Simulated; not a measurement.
# Pb7I8F8: the cost of one run

Method: DFT PBEsol, scalar-relativistic, plane waves, PAW.

3 further runs of the same task are left out: 2 that didn't finish, 1 set aside as unsound or not needed.

## (1) The system as given

Symmetry: P4mm, No. 99, tetragonal system. The conventional cell has a = 8.324 Å, b = 8.324 Å, c = 9.091 Å, α = 90.00°, β = 90.00°, γ = 90.00°. Around Pb (site symmetry 2mm) lie 4 F at 2.54 Å and 4 I at 3.34 Å. Around Pb (site symmetry 4mm) lie 4 F at 2.54 Å and 4 I at 3.34 Å. Around Pb (site symmetry m) lie 4 F at 2.54 Å and 4 I at 3.34 Å. I (site symmetry 4mm) is surrounded by 4 Pb at 3.34 Å. Around I (site symmetry 2mm) lie 4 Pb at 3.34 Å. Around I (site symmetry m) lie 3 Pb at 3.34 Å. Around F (site symmetry m) lie 3 Pb at 2.54 Å. Only part of the 9 independent sites is listed.

The input asks for a charge of -2 e on the cell.

Structure file:

```xyz
23
Lattice="0.0000 -8.3241 0.0000 -8.3241 0.0000 0.0000 0.0000 0.0000 -9.0908" Properties=species:S:1:pos:R:3 pbc="T T T"
Pb   -2.0810   -8.3241   -7.6337
Pb   -6.2431   -4.1620   -7.6337
Pb   -6.2431   -8.3241   -7.6337
Pb    0.0000   -2.0810   -1.4570
Pb    0.0000   -6.2431   -1.4570
Pb   -4.1620   -2.0810   -1.4570
Pb   -4.1620   -6.2431   -1.4570
I    -2.0810   -4.1620   -3.0262
I    -2.0810    0.0000   -3.0262
I    -6.2431   -4.1620   -3.0262
I    -6.2431    0.0000   -3.0262
I     0.0000   -2.0810   -6.0646
I     0.0000   -6.2431   -6.0646
I    -4.1620   -2.0810   -6.0646
I    -4.1620   -6.2431   -6.0646
F    -4.1620   -4.1620   -9.0908
F    -4.1620   -8.3241   -9.0908
F    -8.3241   -4.1620   -9.0908
F    -8.3241   -8.3241   -9.0908
F    -2.0810   -2.0810   -9.0908
F    -2.0810   -6.2431   -9.0908
F    -6.2431   -2.0810   -9.0908
F    -6.2431   -6.2431   -9.0908
```

It is built from the cell relaxed beforehand with the same method (26.25 Å³/atom).

## (2) Setting up the jump

The supercell lacks one Pb atom, at fractional position (0.500, 0.250, 0.840), and holds 23 atoms and a charge of -2 e on a uniform background. Atom 4 (Pb), 4.14 Å away, is to jump into the empty site. The cell is fixed.

## (3) Relaxing around the vacancy

input.yaml

```yaml
crystal:
  lattice:
    - [0.0, -8.3240882252, 0.0]
    - [-8.3240882252, 0.0, 0.0]
    - [0.0, 0.0, -9.0907796147]
  atoms:
    - { symbol: Pb, position: [1.0, 0.25, 0.839722475] }
    - { symbol: Pb, position: [0.5, 0.75, 0.839722475] }
    - { symbol: Pb, position: [1.0, 0.75, 0.839722475] }
    - { symbol: Pb, position: [0.25, 0.0, 0.160277525] }
    - { symbol: Pb, position: [0.75, 0.0, 0.160277525] }
    - { symbol: Pb, position: [0.25, 0.5, 0.160277525] }
    - { symbol: Pb, position: [0.75, 0.5, 0.160277525] }
    - { symbol: I, position: [0.5, 0.25, 0.3328856151] }
    - { symbol: I, position: [0.0, 0.25, 0.3328856151] }
    - { symbol: I, position: [0.5, 0.75, 0.3328856151] }
    - { symbol: I, position: [0.0, 0.75, 0.3328856151] }
    - { symbol: I, position: [0.25, 0.0, 0.6671143849] }
    - { symbol: I, position: [0.75, 0.0, 0.6671143849] }
    - { symbol: I, position: [0.25, 0.5, 0.6671143849] }
    - { symbol: I, position: [0.75, 0.5, 0.6671143849] }
    - { symbol: F, position: [0.5, 0.5, 1.0] }
    - { symbol: F, position: [1.0, 0.5, 1.0] }
    - { symbol: F, position: [0.5, 1.0, 1.0] }
    - { symbol: F, position: [1.0, 1.0, 1.0] }
    - { symbol: F, position: [0.25, 0.25, 1.0] }
    - { symbol: F, position: [0.75, 0.25, 1.0] }
    - { symbol: F, position: [0.25, 0.75, 1.0] }
    - { symbol: F, position: [0.75, 0.75, 1.0] }
total_charge: -2
basis:
  ecutwfc: 420
kpoints:
  mp_grid: { grid: [4, 4, 4] }
hamiltonian:
  xc: pbesol
scf:
  occupations: { method: gaussian, width: 0.05 }
output:
  forces: true
  stress: true
  eigenvalues: true
  write_density: true
  write_potential: true
  elf: true
  volumetric_format: npy
relax:
  adjacent_minimum: "off"
  f_tol: 0.02
  max_steps: 50
```

The run is started by

```console
$ dft run input.yaml --threads 4 --pin off --max-ram 9216MiB --backend cpu --events-out ev --progress --plain --runs-dir out
```

**Question.** How long does this run take on 4 threads of an x86-64 CPU, shared host, and how much memory does it need?

About 2.4 min, with a peak of 3.1 GiB.
